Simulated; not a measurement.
# CrO2 (AuTe2 type): one cell under locks on the spin (series 2), part 2 of 4

Task: run CrO2 (AuTe2 type) at one cell with the spin set up in several ways. Cell and atoms stay fixed. This structure was made by substitution into a known type, so it needn't be the compound's stable form.

DFT LDA+U (U_eff = 4 eV on Cr d), plane waves, PAW. The steps go on from the part before.

### Step 3. Total moment held at first, then free, 1.00 μB per cell

The input, input.yaml:

```yaml
crystal:
  lattice:
    - [2.45543417, -1.50522999, 0.0]
    - [2.45543417, 1.50522999, 0.0]
    - [-0.00241741, 0.0, 3.46267708]
  atoms:
    - { symbol: Cr, position: [0.0, 0.0, 0.0], spin: 1.0 }
    - { symbol: O, position: [0.6879, 0.6879, 0.2889] }
    - { symbol: O, position: [0.3121, 0.3121, 0.7111] }
basis:
  ecutwfc: 420
  ecutrho_ratio: 4
kpoints:
  mp_grid: { grid: [7, 7, 6] }
hamiltonian:
  xc: lda
  hubbard: { sites: [{ site: 0, l: d, u_eff: 4.0 }] }
scf:
  occupations: { method: gaussian, width: 0.05 }
  lower_state_search: "off"
  max_iter: 150
output:
  forces: true
  stress: true
  eigenvalues: true
  populations: true
  hubbard: { sites: [{ site: 0, l: d }] }
magnetization:
  spin_polarized: true
  initial_magnetization: 1.0
  spin_locking: { lock_magnetization: soft, n_iters: 6 }
```

The lock is temporary (n_iters 6) and is released on the way.

On the command line:

```sh
dft run input.yaml --threads 2 --pin off --max-ram 3072MiB --backend cpu --events-out ev --progress --plain --runs-dir out
```

What it wrote:

```text
Warning: output.stress: scf.convergence.dr2_threshold = 1e-7 eV (the SCF's general default) is looser than the 3e-10 eV advised for a printed stress (1e-10 eV for each atom of the cell: 3). What an SCF threshold leaves in a stress goes as its square root, and in the free energy as the threshold itself, and one threshold admits the most on a small cell: of the crystals measured, under no hybrid functional and no lock of the moments, on runs that ended without the residual-converged pass, on stresses that held no estimate of that error, the worst erred by over 100 MPa in a component at 1e-7 eV an atom and by under 5 at 1e-10. Set scf.convergence.dr2_threshold to 3e-10 eV or tighter. The threshold is an SCF's pass mark: one that does not reach it within its budget of iterations ends unconverged, or closes short of it on a stop that the run arms, and scf.convergence.dr2_threshold's page says what that costs each kind of run
Warning: RAYON_NUM_THREADS=2 ignored (pool sized by the plan → 2); use --threads N
Cr: projections on atomic orbitals take those of the free atom [Ne] 3s2 3p6 3d5 4s1, of charge +0.00 (hamiltonian.pseudopotentials.projection_atoms); the dataset's partial waves leave at most 7.0e-7 of an orbital's norm unspanned inside its sphere
O: projections on atomic orbitals take those of the free atom [He] 2s2 2p4, of charge +0.00 (hamiltonian.pseudopotentials.projection_atoms); the dataset's partial waves leave at most 1.9e-8 of an orbital's norm unspanned inside its sphere
Engine: dft, aarch64-unknown-linux-gnu
Pseudopotentials: kind: paw
Pseudopotential: Cr, paw, valence charge 14, recommended cutoff 420 eV (normal), Cr.paw
Pseudopotential: O, paw, valence charge 6, recommended cutoff 420 eV (normal), O.paw
Functional definition: SPW92
  exchange = slater_x
  correlation = pw_c
Crystal: 3 atoms, lattice volume = 25.596 Å³
Basis set: ecut = 420 eV, 511 PW (Γ)
Bands: 18, of which v1, the nominal top of the filled ones, is band 13 counted from 1 (12 counted from 0)
Symmetry: 4 space group operations
Space group: C2/m (ITA 12), of the structure as read, at distance tolerance 2.9e-5 Å
Magnetic group: BNS 12.58 (UNI 65), of the structure as read, at distance tolerance 2.9e-5 Å
k-points: 88 of 294
Non-local potential: Cr, projectors of the file, l = 0: 3, l = 1: 2, l = 2: 3, l = 3: 1
Non-local potential: O, projectors of the file, l = 0: 2, l = 1: 2, l = 2: 1
PAW form: soft (Blöchl's): semilocal exchange-correlation on the pseudo side does not see the compensation charge
PAW frozen core: Cr, regenerated for the run's functional, and the local potential with it (the file was generated under x = pbe(κ = 0.804, μ = 0.2195149727645171), c = pbe(β = 0.06672455060314922))
PAW frozen core: O, regenerated for the run's functional, and the local potential with it (the file was generated under x = pbe(κ = 0.804, μ = 0.2195149727645171), c = pbe(β = 0.06672455060314922))
PAW one-centre angular grid: Cr, 590 points (default); XC on 64 Gauss nodes
PAW one-centre angular grid: O, 110 points (default); XC on 64 Gauss nodes
Initial density: superposition of atomic densities (chi_scale 0.1, normalization cell, long waves kept (reshape's long-wave potential 0.01 eV rms))
Starting moments: Σ|m| = 1 μB on 1 of 3 sites
Initial wavefunctions: pseudopotential atomic-orbital guess
Functional: x = slater, c = lda
iter 1 solved again at ethr=2.26e-3 eV; its pass at ethr=3.10e-3 eV (dr2=5.87e-1 eV) is discarded
SCF iter   1: F=—  HF=-4427.443408 eV  |F-HF|=—  |Δ(HF+E_count)|=         —  Δρ=4.19e-2 (↑3.69e-2 ↓4.19e-2)  dr2=5.89e-1  dr2_m=1.12e-1  M=1.000 μB ∫|m|=1.429 μB  β_m=0.30  ethr=2.26e-3  ⟨swp⟩=1.0  Hψ=17065  notcnv=0
preconditioner: auto → none  [metal: Δε(μ)=0.005 eV  Ē_g=10.578 eV  σ=0.050 eV  W_gap=0.06  n_scr=8 (ndim 8)  ℏωp=31.1 eV  f_vac=0.000  D(μ)=4.23/eV (n_scr^D=72)  sad-step TF]
SCF iter   2: F=—  HF=-4427.637811 eV  |F-HF|=—  |Δ(HF+E_count)|=   1.94e-1  Δρ=3.20e-2 (↑3.20e-2 ↓3.05e-2)  dr2=3.08e-1  dr2_m=9.09e-2  M=1.000 μB ∫|m|=1.515 μB  β_m=0.65  ethr=2.26e-3  ⟨swp⟩=2.0  Hψ=3972  notcnv=0
SCF iter   3: F=—  HF=-4428.452405 eV  |F-HF|=—  |Δ(HF+E_count)|=   8.15e-1  Δρ=7.07e-2 (↑7.07e-2 ↓5.07e-2)  dr2=4.03e0  dr2_m=3.45e-2  M=1.000 μB ∫|m|=1.440 μB  β_m=0.21  ethr=1.19e-3  ⟨swp⟩=2.5  Hψ=7476  notcnv=0  defer=8  recentre
SCF iter   4: F=—  HF=-4427.879701 eV  |F-HF|=—  |Δ(HF+E_count)|=   5.73e-1  Δρ=2.01e-2 (↑2.01e-2 ↓1.33e-2)  dr2=8.69e-2  dr2_m=3.59e-2  M=1.000 μB ∫|m|=1.640 μB  β_m=0.37  ethr=1.19e-3  ⟨swp⟩=3.0  Hψ=7099  notcnv=0  defer=74
SCF iter   5: F=—  HF=-4427.948329 eV  |F-HF|=—  |Δ(HF+E_count)|=   6.86e-2  Δρ=9.49e-3 (↑9.49e-3 ↓4.61e-3)  dr2=5.57e-3  dr2_m=9.10e-3  M=1.000 μB ∫|m|=1.712 μB  β_m=0.68  ethr=3.34e-4  ⟨swp⟩=2.7  Hψ=6274  notcnv=0  defer=80
SCF iter   6: F=—  HF=-4427.980939 eV  |F-HF|=—  |Δ(HF+E_count)|=   3.26e-2  Δρ=1.03e-2 (↑1.03e-2 ↓5.44e-3)  dr2=1.21e-2  dr2_m=1.18e-2  M=1.000 μB ∫|m|=1.735 μB  β_m=0.68  ethr=2.14e-5  ⟨swp⟩=2.3  Hψ=5786  notcnv=0  defer=80
SCF iter   7: F=—  HF=-4428.071619 eV  |F-HF|=—  |Δ(HF+E_count)|=   9.07e-2  Δρ=1.05e-2 (↑6.77e-3 ↓1.05e-2)  dr2=7.01e-3  dr2_m=1.45e-2  M=1.000 μB ∫|m|=1.730 μB  β_m=0.84  ethr=2.14e-5  ⟨swp⟩=2.0  Hψ=6078  notcnv=0  defer=80
SCF iter   8: F=—  HF=-4428.174247 eV  |F-HF|=—  |Δ(HF+E_count)|=   1.03e-1  Δρ=1.20e-2 (↑5.51e-3 ↓1.20e-2)  dr2=7.85e-3  dr2_m=1.50e-2  M=1.000 μB ∫|m|=1.755 μB  β_m=0.92  ethr=2.14e-5  ⟨swp⟩=2.0  Hψ=6187  notcnv=0  defer=79
SCF iter   9: F=—  HF=-4428.292872 eV  |F-HF|=—  |Δ(HF+E_count)|=   1.19e-1  Δρ=9.74e-3 (↑9.74e-3 ↓6.97e-3)  dr2=3.08e-2  dr2_m=8.91e-3  M=1.000 μB ∫|m|=1.720 μB  β_m=0.74  ethr=2.14e-5  ⟨swp⟩=2.0  Hψ=6582  notcnv=0  defer=91
[... 2 lines left out ...]
magnetisation lock released at iteration 10: constraint 0 (total_moment) let go, since its count of iterations ended; one Fermi level fills both spin channels from this iteration on; total moment +1.000 μB on the last held iteration's output density and +1.000 μB on this iteration's input density, against a target of +1.000 μB; at the last held iteration this SCF's convergence gates had not closed, onsite_residual furthest over its threshold, at 3.5e-2 eV against 1.0e-7 eV (among their readings dr2 stood at 3.1e-2 eV, dr2_m at 8.9e-3 eV, against a threshold of 1.0e-7 eV): the hold had not settled, and a moment that is lost after this release does not show that the target's state does not exist
[... 6 lines left out ...]
SCF iter  17: F=—  HF=-4429.132278 eV  |F-HF|=—  |Δ(HF+E_count)|=   1.27e-2  Δρ=2.72e-2 (↑2.72e-2 ↓6.39e-3)  dr2=2.70e-1  dr2_m=3.16e-2  M=2.007 μB ∫|m|=3.143 μB  β_m=0.38  ethr=5.38e-4  ⟨swp⟩=2.0  Hψ=4329  notcnv=0  defer=88
SCF iter  18: F=—  HF=-4429.152128 eV  |F-HF|=—  |Δ(HF+E_count)|=   1.99e-2  Δρ=1.10e-2 (↑1.10e-2 ↓4.80e-3)  dr2=5.79e-2  dr2_m=3.59e-3  M=2.007 μB ∫|m|=3.384 μB  β_m=0.66  ethr=5.38e-4  ⟨swp⟩=2.5  Hψ=4785  notcnv=0  defer=88
SCF iter  19: F=—  HF=-4429.152896 eV  |F-HF|=—  |Δ(HF+E_count)|=   7.67e-4  Δρ=1.61e-3 (↑1.06e-3 ↓1.61e-3)  dr2=8.46e-4  dr2_m=1.99e-4  M=2.005 μB ∫|m|=3.366 μB  β_m=0.83  ethr=2.23e-4  ⟨swp⟩=2.1  Hψ=4900  notcnv=0  defer=93
SCF iter  20: F=—  HF=-4429.154358 eV  |F-HF|=—  |Δ(HF+E_count)|=   1.46e-3  Δρ=2.57e-3 (↑2.57e-3 ↓7.67e-4)  dr2=7.95e-4  dr2_m=6.27e-4  M=2.004 μB ∫|m|=3.430 μB  β_m=0.83  ethr=3.26e-6  ⟨swp⟩=2.2  Hψ=5810  notcnv=0  defer=93
SCF iter  21: F=—  HF=-4429.154484 eV  |F-HF|=—  |Δ(HF+E_count)|=   1.26e-4  Δρ=1.86e-3 (↑1.86e-3 ↓7.24e-4)  dr2=3.69e-4  dr2_m=3.86e-4  M=2.006 μB ∫|m|=3.385 μB  β_m=0.75  ethr=3.06e-6  ⟨swp⟩=2.0  Hψ=5393  notcnv=0  defer=93
SCF iter  22: F=—  HF=-4429.154814 eV  |F-HF|=—  |Δ(HF+E_count)|=   3.30e-4  Δρ=4.69e-4 (↑4.69e-4 ↓1.88e-4)  dr2=2.07e-5  dr2_m=2.48e-5  M=2.006 μB ∫|m|=3.402 μB  β_m=0.87  ethr=1.42e-6  ⟨swp⟩=2.2  Hψ=4692  notcnv=0  defer=93
SCF iter  23: F=—  HF=-4429.154830 eV  |F-HF|=—  |Δ(HF+E_count)|=   1.63e-5  Δρ=9.36e-5 (↑6.83e-5 ↓9.36e-5)  dr2=2.67e-6  dr2_m=6.78e-7  M=2.006 μB ∫|m|=3.406 μB  β_m=0.89  ethr=7.95e-8  ⟨swp⟩=2.3  Hψ=5196  notcnv=0  defer=93
SCF iter  24: F=—  HF=-4429.154831 eV  |F-HF|=—  |Δ(HF+E_count)|=   1.20e-6  Δρ=5.56e-5 (↑5.56e-5 ↓1.86e-5)  dr2=7.31e-7  dr2_m=2.05e-7  M=2.006 μB ∫|m|=3.407 μB  β_m=0.88  ethr=1.03e-8  ⟨swp⟩=2.4  Hψ=4834  notcnv=0  defer=93
SCF iter  25: F=—  HF=-4429.154832 eV  |F-HF|=—  |Δ(HF+E_count)|=   1.77e-7  Δρ=2.31e-5 (↑2.31e-5 ↓1.55e-5)  dr2=8.57e-8  dr2_m=5.13e-8  M=2.006 μB ∫|m|=3.407 μB  β_m=0.81  ethr=3.85e-10  ⟨swp⟩=4.5  Hψ=12220  notcnv=0
SCF iter  26: F=-4429.154832 eV  HF=-4429.154832 eV  |F-HF|=4.91e-9  |Δ(HF+E_count)|=   3.74e-8  Δρ=6.02e-6 (↑6.02e-6 ↓3.14e-6)  dr2=2.34e-9  dr2_m=3.84e-9  M=2.006 μB ∫|m|=3.407 μB  ethr=3.30e-10  ⟨swp⟩=4.9  Hψ=12256  notcnv=0
SCF 1 converged in 26 iterations: F = -4429.154832 eV  dr2 = 2.34e-9
SCF converged after 26 iterations
Magnetization: 2.0059 μB (14.0030 up, 11.9970 down)
Absolute magnetization: 3.4071 μB (∫|ρ↑−ρ↓|, with the PAW one-centre terms)
Spin contamination: 0.4237 ħ² per cell (⟨S²⟩ above its minimum at these occupations)
Per-site moments (μB) at R_I (Å): [(2.107161143403187, 0.7552232228279785), (-0.32862165686590755, 0.7552232228279786), (-0.3286216568659076, 0.7552232228279785)]
--- Magnetisation constraints (ε_frz = 1.0e-4 eV) ---
  site  kind          target   achieved (μB)  |Δ|max (μB)  g (eV/μB)  λ_eff  esc  ok  flags
  cell  total_moment  +1.0000  +2.0059        1.01e0       +0.00e0    0.000  0    —   released
Free energy (F): -4429.154832 eV
Harris-Foulkes:  -4429.154832 eV  (|F-HF|=4.91e-9)
Internal energy: -4429.153073 eV  (E = F + TS)
E sigma→0 (E₀):  -4429.153952 eV
Entropy (-TS):   -0.001758 eV (-0.586 meV/atom)
Fermi energy:    11.976913 eV
--- Per-component energies (eV) ---
  E_band       = -200.567856
  E_kinetic    = 689.311221
  E_local      = -1937.173028  (includes V_loc(G=0)·N_el)
  E_nonlocal   = 184.101452
  E_hartree    = 769.859669
  E_xc         = -282.718056
  E_vxc        = -363.118435  (∫ρ·V_xc dr)
  E_hubbard    = 2.909281  (on-site DFT+U / exact-exchange correction)
  E_vhub       = -2.938700  (the Hubbard potential's part of the band-sum identity)
  E_paw        = -1433.792066  (= ΣΔE_a)
  E_vpaw       = -310.475428  (= ΣTr[D̂ρ^β])
  E_aug_tail   = 0.005083  (compensation charges beyond the density's cutoff)
  E_ewald      = -2422.215596
  E_core_change = 0.558968  (= ΣΔE_core)
  E_smearing   = -0.001758  (= −TS)
  E_closure    = -0.000000  (closes the sum)
  Σ components = -4429.154832   (vs F -4429.154832, Δ=0.00e0)
--- Forces (eV/Å), atoms counted from 1 ---
  atom   1  Cr    -0.00000000     0.00000000    -0.00000000
  atom   2  O     -1.18522048    -0.00000000    -2.92537808
  atom   3  O      1.18522048     0.00000000     2.92537808
  max |Σ_I F_I| component: 0.00e0 eV/Å
--- Stress (GPa, compression-positive) ---
        8.161664       0.000000     -16.973802
        0.000000      -5.701318      -0.000000
      -16.973717      -0.000000      22.760048
  P = ⅓ Tr σ = 8.4068 GPa (84.068 kbar)
--- Band table (eV; the first three rows and the last of 176) ---
  k-point 0 ↑: bands = ["-60.1059", "-31.7827", "-31.7037", "-31.6378", "-7.5800", "-3.4215", "4.9271", "6.3548", "6.8726", "9.8994", "10.4229", "11.0431", "11.6594", "12.2115", "12.7352", "14.7100", "15.8792", "20.1612"]
  k-point 1 ↑: bands = ["-60.1071", "-31.7882", "-31.7037", "-31.6375", "-7.3669", "-3.8204", "5.4122", "6.4950", "6.9364", "9.8081", "10.3661", "10.9386", "11.2011", "11.7157", "12.5655", "15.0794", "16.0778", "20.6828"]
  k-point 2 ↑: bands = ["-60.1112", "-31.7986", "-31.7035", "-31.6370", "-6.7632", "-4.7546", "6.5916", "6.8320", "7.0901", "9.6650", "10.2418", "10.3252", "10.4002", "10.6896", "12.4850", "15.6558", "16.4460", "21.8307"]
  k-point 87 ↓: bands = ["-57.3769", "-29.4965", "-29.0842", "-29.0371", "-5.9473", "-4.8377", "6.0778", "6.3437", "7.5108", "9.1156", "10.0376", "10.5113", "15.7552", "16.1826", "16.2465", "17.2068", "17.7676", "24.0024"]
Occupation matrices written to <dir>
--- Löwdin populations: 3 sites ---
  site symbol       q [e]    m [muB]
     0     Cr     12.7638     2.7221
     1      O      6.5547    -0.3752
     2      O      6.5547    -0.3752
  spilling = 0.004877 (of n_electrons = 26.000000)
--- Occupation matrices: 1 shell (run DFT+U table (all-electron-ortho-atomic); ε = 7.13e-3) ---
  Cr0 d_3D: site group C2h (2/m)
  Cr0 d_3D up     Tr n = 3.5338  λ = 0.434 0.449 0.800 0.892 0.958  [xz 0.66 Ag(1.00) | yz 0.61 Bg(1.00) | z2 0.64 Ag(1.00) | xy 0.61 Bg(1.00) | x2-y2 0.39 Ag(1.00)]
  Cr0 d_3D dn     Tr n = 0.8448  λ = 0.071 0.116 0.120 0.237 0.300  [z2 0.47 Ag(1.00) | 2× yz 0.27 Ag(0.50) | xy 0.53 Bg(1.00) | xz 0.60 Ag(1.00)]
  Tr n, λ and their labels are of the run-group-symmetrised matrices; stabiliser: 4 of 8 elements of G0×{1,Θ} (closed), max defect 2.2e-15 at τ = 1.5e-3
```

It took 6.3 s on 2 threads of Arm Neoverse V2, shared host; peak memory 0.36 GiB.

Result: no gap, pressure 8.4 GPa, moments in spheres Cr 2.11; O -0.33 μB, largest force component 2.93 eV/Å, 4 symmetry operations imposed.

How the shells are filled (orbitals counted by the eigenvalues of the occupation matrices):

```tsv
shell	channel	electrons	over 0.8	0.2 to 0.8	under 0.2
Cr 3d (atom 1)	up	3.53	3	2	0
Cr 3d (atom 1)	down	0.84	0	2	3
```

[end of part 2 of 4]
